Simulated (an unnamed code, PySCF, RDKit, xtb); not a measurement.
# Isomers of SnBr3F, a sample narrowed down, part 2 of 2

Which of a sample of isomers of SnBr3F is the most stable in the gas at 298.15 K, and what are its properties? The sample is small against all isomers, and the most stable one of this formula need not be in it.

xtb, the unnamed code and PySCF; isolated molecules. The steps go on from the part before.

### 13 Density, orbitals and dipole (PBE0/def2-SVPD)

File input.yaml:

```yaml
basis:
  gaussian: {orbitals: def2-SVPD}
crystal:
  periodic: [false, false, false]
  atoms:
    - symbol: Br
      position_ang: [1.148368, 1.748335, 0.806449]
    - symbol: Br
      position_ang: [2.355650, -2.125527, 0.716090]
    - symbol: Br
      position_ang: [-0.087359, -0.693032, -2.191083]
    - symbol: F
      position_ang: [-0.977263, -1.049700, 1.213980]
    - symbol: Sn
      position_ang: [0.558259, -0.546842, 0.171404]
hamiltonian: {xc: pbe0}
output: {forces: true, orbitals: {seedname: orbitals}}
```

Started as:

```sh
$ dft run input.yaml --threads 2 --pin off --max-ram 6090MiB --events-out events.jsonl --progress --plain --runs-dir runs
```

The program printed, cut to the lines that bear on the results:

```text
Warning: RAYON_NUM_THREADS=2 ignored (pool sized by the plan → 2); use --threads N
Functional definition: PBE0
  name "PBE0"
[...]
1826 factors; integrals over basis functions are off by at most 1.5e-4 eV
[...]
mean field -218637.95734805 eV, -8034.7967344105 hartree, gradient 6.8e-5 eV, S^2 0.000000; 0 other end points of the search recorded, 0 dependent functions left out
[...]
reference -218637.95739726 eV, -8034.7967362191 hartree; 68, 68 occupied and 110, 110 virtual orbitals, 1826 factors
Total energy: -218637.95739726 eV, -8034.7967362191 hartree
Atom 0 at     1.148368     1.748335     0.806449 Å, force    -0.001196     0.058456     0.029809 eV/Å
Atom 1 at     2.355650    -2.125527     0.716090 Å, force     0.032618    -0.050019     0.027269 eV/Å
Atom 2 at    -0.087359    -0.693032    -2.191083 Å, force    -0.035788    -0.009908    -0.054134 eV/Å
Atom 3 at    -0.977263    -1.049700     1.213980 Å, force    -0.183597    -0.060128     0.124656 eV/Å
Atom 4 at     0.558259    -0.546842     0.171404 Å, force     0.187964     0.061599    -0.127600 eV/Å
Dipole moment:     0.262428     0.085997    -0.178153 e Å
```

Run time: 10 s. Hardware: 2 threads of Arm Neoverse V2, shared host; peak memory 0.74 GiB.

### 14 Electronic excitations (TD-CAM-B3LYP/def2-SVPD)

An in-house driver calls PySCF's response routines at TD-CAM-B3LYP/def2-SVPD; it has no typed input.

The program printed:

```text
coarse grid: 35328 points
cycle   1  E = -8034.2101098938  dE = -2.428e+01  |g| = 2.844e+00  |ddm| = 8.735e+00
cycle   2  E = -8031.6992684711  dE =  2.511e+00  |g| = 4.617e+00  |ddm| = 1.464e+01
cycle   3  E = -8035.9329413219  dE = -4.234e+00  |g| = 9.469e-01  |ddm| = 1.268e+01
cycle   4  E = -8036.0050737958  dE = -7.213e-02  |g| = 7.958e-01  |ddm| = 1.315e+00
cycle   5  E = -8036.1084783486  dE = -1.034e-01  |g| = 3.817e-02  |ddm| = 4.899e-01
cycle   6  E = -8036.1088670560  dE = -3.887e-04  |g| = 1.813e-02  |ddm| = 8.170e-02
cycle   7  E = -8036.1089281714  dE = -6.112e-05  |g| = 3.009e-03  |ddm| = 2.167e-02
cycle   8  E = -8036.1089322601  dE = -4.089e-06  |g| = 9.706e-04  |ddm| = 7.293e-03
final grid: 64872 points
cycle   9  E = -8036.1088259469  dE = -5.935e-07  |g| = 1.174e-03  |ddm| = 3.645e-03
cycle  10  E = -8036.1088257511  dE =  1.959e-07  |g| = 1.724e-03  |ddm| = 2.045e-03
cycle  11  E = -8036.1088262427  dE = -4.916e-07  |g| = 8.551e-05  |ddm| = 1.148e-03
cycle  12  E = -8036.1088262484  dE = -5.750e-09  |g| = 5.779e-05  |ddm| = 3.122e-04
cycle  13  E = -8036.1088262502  dE = -1.786e-09  |g| = 1.637e-05  |ddm| = 1.660e-04
cycle  14  E = -8036.1088262503  dE = -1.291e-10  |g| = 2.189e-06  |ddm| = 4.696e-05
converged SCF energy = -8036.1088262503

Static polarisability (au): isotropic 103.729, principal 81.874 114.656 114.657

Singlet excitations
state   eV       nm        f      main configurations
  1   4.3616    284.3   0.00000   H->L 0.97
  2   4.5326    273.5   0.01139   H-1->L 0.91
  3   4.5327    273.5   0.01139   H-2->L 0.91
  4   4.8235    257.0   0.03773   H-3->L 0.55, H-4->L 0.34
  5   4.8236    257.0   0.03774   H-4->L 0.55, H-3->L 0.34
  6   4.9430    250.8   0.02196   H-5->L 0.96
  7   6.4919    191.0   0.19588   H-7->L 0.41, H-6->L 0.41
  8   6.4920    191.0   0.19592   H-6->L 0.41, H-7->L 0.41

Triplet excitations (Tamm-Dancoff, eV): 3.9833 4.1057 4.1058
```

The roots found:

| excited state | energy (eV) | strength |
| --- | --- | --- |
| 1 | 4.362 | 0.0000 |
| 2 | 4.533 | 0.0114 |
| 3 | 4.533 | 0.0114 |
| 4 | 4.824 | 0.0377 |
| 5 | 4.824 | 0.0377 |
| 6 | 4.943 | 0.0220 |
| 7 | 6.492 | 0.1959 |
| 8 | 6.492 | 0.1959 |

### 15 The cation at the same geometry (PBE0/def2-SVPD)

File input.yaml:

```yaml
crystal:
  periodic: [false, false, false]
  atoms:
    - {symbol: Br, position_ang: [1.148368, 1.748335, 0.806449]}
    - {symbol: Br, position_ang: [2.355650, -2.125527, 0.716090]}
    - {symbol: Br, position_ang: [-0.087359, -0.693032, -2.191083]}
    - {symbol: F, position_ang: [-0.977263, -1.049700, 1.213980]}
    - {symbol: Sn, position_ang: [0.558259, -0.546842, 0.171404]}
basis:
  gaussian:
    orbitals: def2-SVPD
magnetization:
  spin_polarized: true
  initial_magnetization: 1
total_charge: 1
hamiltonian:
  xc: pbe0
```

Started as:

```sh
$ dft run input.yaml --threads 2 --pin off --max-ram 6090MiB --events-out events.jsonl --progress --plain --runs-dir runs
```

The program printed, cut to the lines that bear on the results:

```text
Warning: RAYON_NUM_THREADS=2 ignored (pool sized by the plan → 2); use --threads N
[... 2 set-up lines as earlier in the session ...]
[...]
1826 factors; integrals over basis functions are off by at most 1.5e-4 eV
[...]
mean field -218626.98723679 eV, -8034.3935902576 hartree, gradient 5.3e-6 eV, S^2 0.754711; 11 other end points of the search recorded, 0 dependent functions left out
reference -218626.98730553 eV, -8034.3935927839 hartree; 68, 67 occupied and 110, 111 virtual orbitals, 1826 factors
Total energy: -218626.98730553 eV, -8034.3935927839 hartree
```

Wall time 2.6 min (2 threads of Arm Neoverse V2, shared host); peak memory 1.3 GiB.

Difference from the parent: 10.97 eV.

### 16 The anion at the same geometry (PBE0/def2-SVPD)

input.yaml: that of step 15 with these lines changed.

```diff
@@ -9,9 +9,6 @@
 basis:
-  gaussian:
-    orbitals: def2-SVPD
-magnetization:
-  spin_polarized: true
-  initial_magnetization: 1
-total_charge: 1
-hamiltonian:
-  xc: pbe0
+  gaussian: {orbitals: def2-SVPD}
+hamiltonian: {xc: {name: PBE0}}
+magnetization: {spin_polarized: true, initial_magnetization: 1}
+total_charge: -1
+scf: {lower_state_search: off}
```

Started as:

```sh
$ dft run input.yaml --threads 2 --pin off --max-ram 6090MiB --events-out events.jsonl --progress --plain --runs-dir runs
```

The program printed, cut to the lines that bear on the results:

```text
Warning: RAYON_NUM_THREADS=2 ignored (pool sized by the plan → 2); use --threads N
[... 2 set-up lines as earlier in the session ...]
[...]
1826 factors; integrals over basis functions are off by at most 1.5e-4 eV
[...]
mean field -218640.04103665 eV, -8034.8733085543 hartree, gradient 7.2e-6 eV, S^2 0.752222; 0 other end points of the search recorded, 0 dependent functions left out
reference -218640.04107356 eV, -8034.8733099108 hartree; 69, 68 occupied and 109, 110 virtual orbitals, 1826 factors
Total energy: -218640.04107356 eV, -8034.8733099108 hartree
Checks for a lower state left out: stability, starts, cluster_reference, orbital_swaps, neighbouring_geometries, increment
```

Wall time 9 s (2 threads of Arm Neoverse V2, shared host); peak memory 0.83 GiB.

Parent less the species with the added electron: 2.08 eV.

### 17 The triplet at the same geometry (PBE0/def2-SVPD)

File input.yaml:

```yaml
basis:
  gaussian:
    orbitals: def2-SVPD
crystal:
  periodic: [false, false, false]
  atoms:
    - symbol: Br
      position_ang: [1.148368, 1.748335, 0.806449]
    - symbol: Br
      position_ang: [2.355650, -2.125527, 0.716090]
    - symbol: Br
      position_ang: [-0.087359, -0.693032, -2.191083]
    - symbol: F
      position_ang: [-0.977263, -1.049700, 1.213980]
    - symbol: Sn
      position_ang: [0.558259, -0.546842, 0.171404]
magnetization:
  spin_polarized: true
  initial_magnetization: 2
hamiltonian:
  xc: pbe0
```

Started as:

```sh
$ dft run input.yaml --threads 2 --pin off --max-ram 6090MiB --events-out events.jsonl --progress --plain --runs-dir runs
```

The program printed, cut to the lines that bear on the results:

```text
Warning: RAYON_NUM_THREADS=2 ignored (pool sized by the plan → 2); use --threads N
[... 2 set-up lines as earlier in the session ...]
[...]
1826 factors; integrals over basis functions are off by at most 1.5e-4 eV
[...]
mean field -218634.02510286 eV, -8034.6522270651 hartree, gradient 4.2e-6 eV, S^2 2.006227; 11 other end points of the search recorded, 0 dependent functions left out
reference -218634.02514761 eV, -8034.6522287098 hartree; 69, 67 occupied and 109, 111 virtual orbitals, 1826 factors
Total energy: -218634.02514761 eV, -8034.6522287098 hartree
```

Wall time 2.7 min (2 threads of Arm Neoverse V2, shared host); peak memory 1.3 GiB.

It lies 3.93 eV above the singlet.

### 18 Outcome

What follows sums up all 2 parts.

| quantity | value |
| --- | --- |
| lowest structure found | [F][Sn]([Br])([Br])[Br], singlet |
| next finalist | [F][Sn]([Br])([Br])[Br], triplet, 64.0 kcal/mol higher in G |
| share at equilibrium, among the finalists | 100.0 % |
| funnel | 2 starts, 1 minima at GFN2-xTB from these starts (2 with those found later), 2 screening runs, 2 relaxed, 2 ranked |
| dipole moment (PBE0/def2-SVPD) | 1.58 D |
| HOMO energy (PBE0/def2-SVPD) | -9.15 eV |
| LUMO energy (PBE0/def2-SVPD) | -3.77 eV |
| HOMO–LUMO gap (PBE0/def2-SVPD) | 5.38 eV |
| lowest excitation (TD-CAM-B3LYP/def2-SVPD) | 4.36 eV (f = 0.000) |
| lowest triplet excitation, same level, Tamm-Dancoff | 3.98 eV |
| vertical ionisation energy | 10.97 eV |
| vertical electron affinity | 2.08 eV |
| vertical triplet less singlet | +3.93 eV |

What this shows: `[F][Sn]([Br])([Br])[Br]` comes out lowest. The margin of 64.0 kcal/mol over the next finalist is beyond the usual error of the last level; it says nothing of structures that weren't ranked. All structures in one piece share one bonding pattern, so no isomers were compared. Spin-orbit coupling, which matters for elements this heavy, is left out. Lowest found is not proven lowest: the search is finite, and each finalist counts with one conformer. Only 1 drawn pattern was tried, so whole families of isomers are missing, and the result ranks this sample alone.
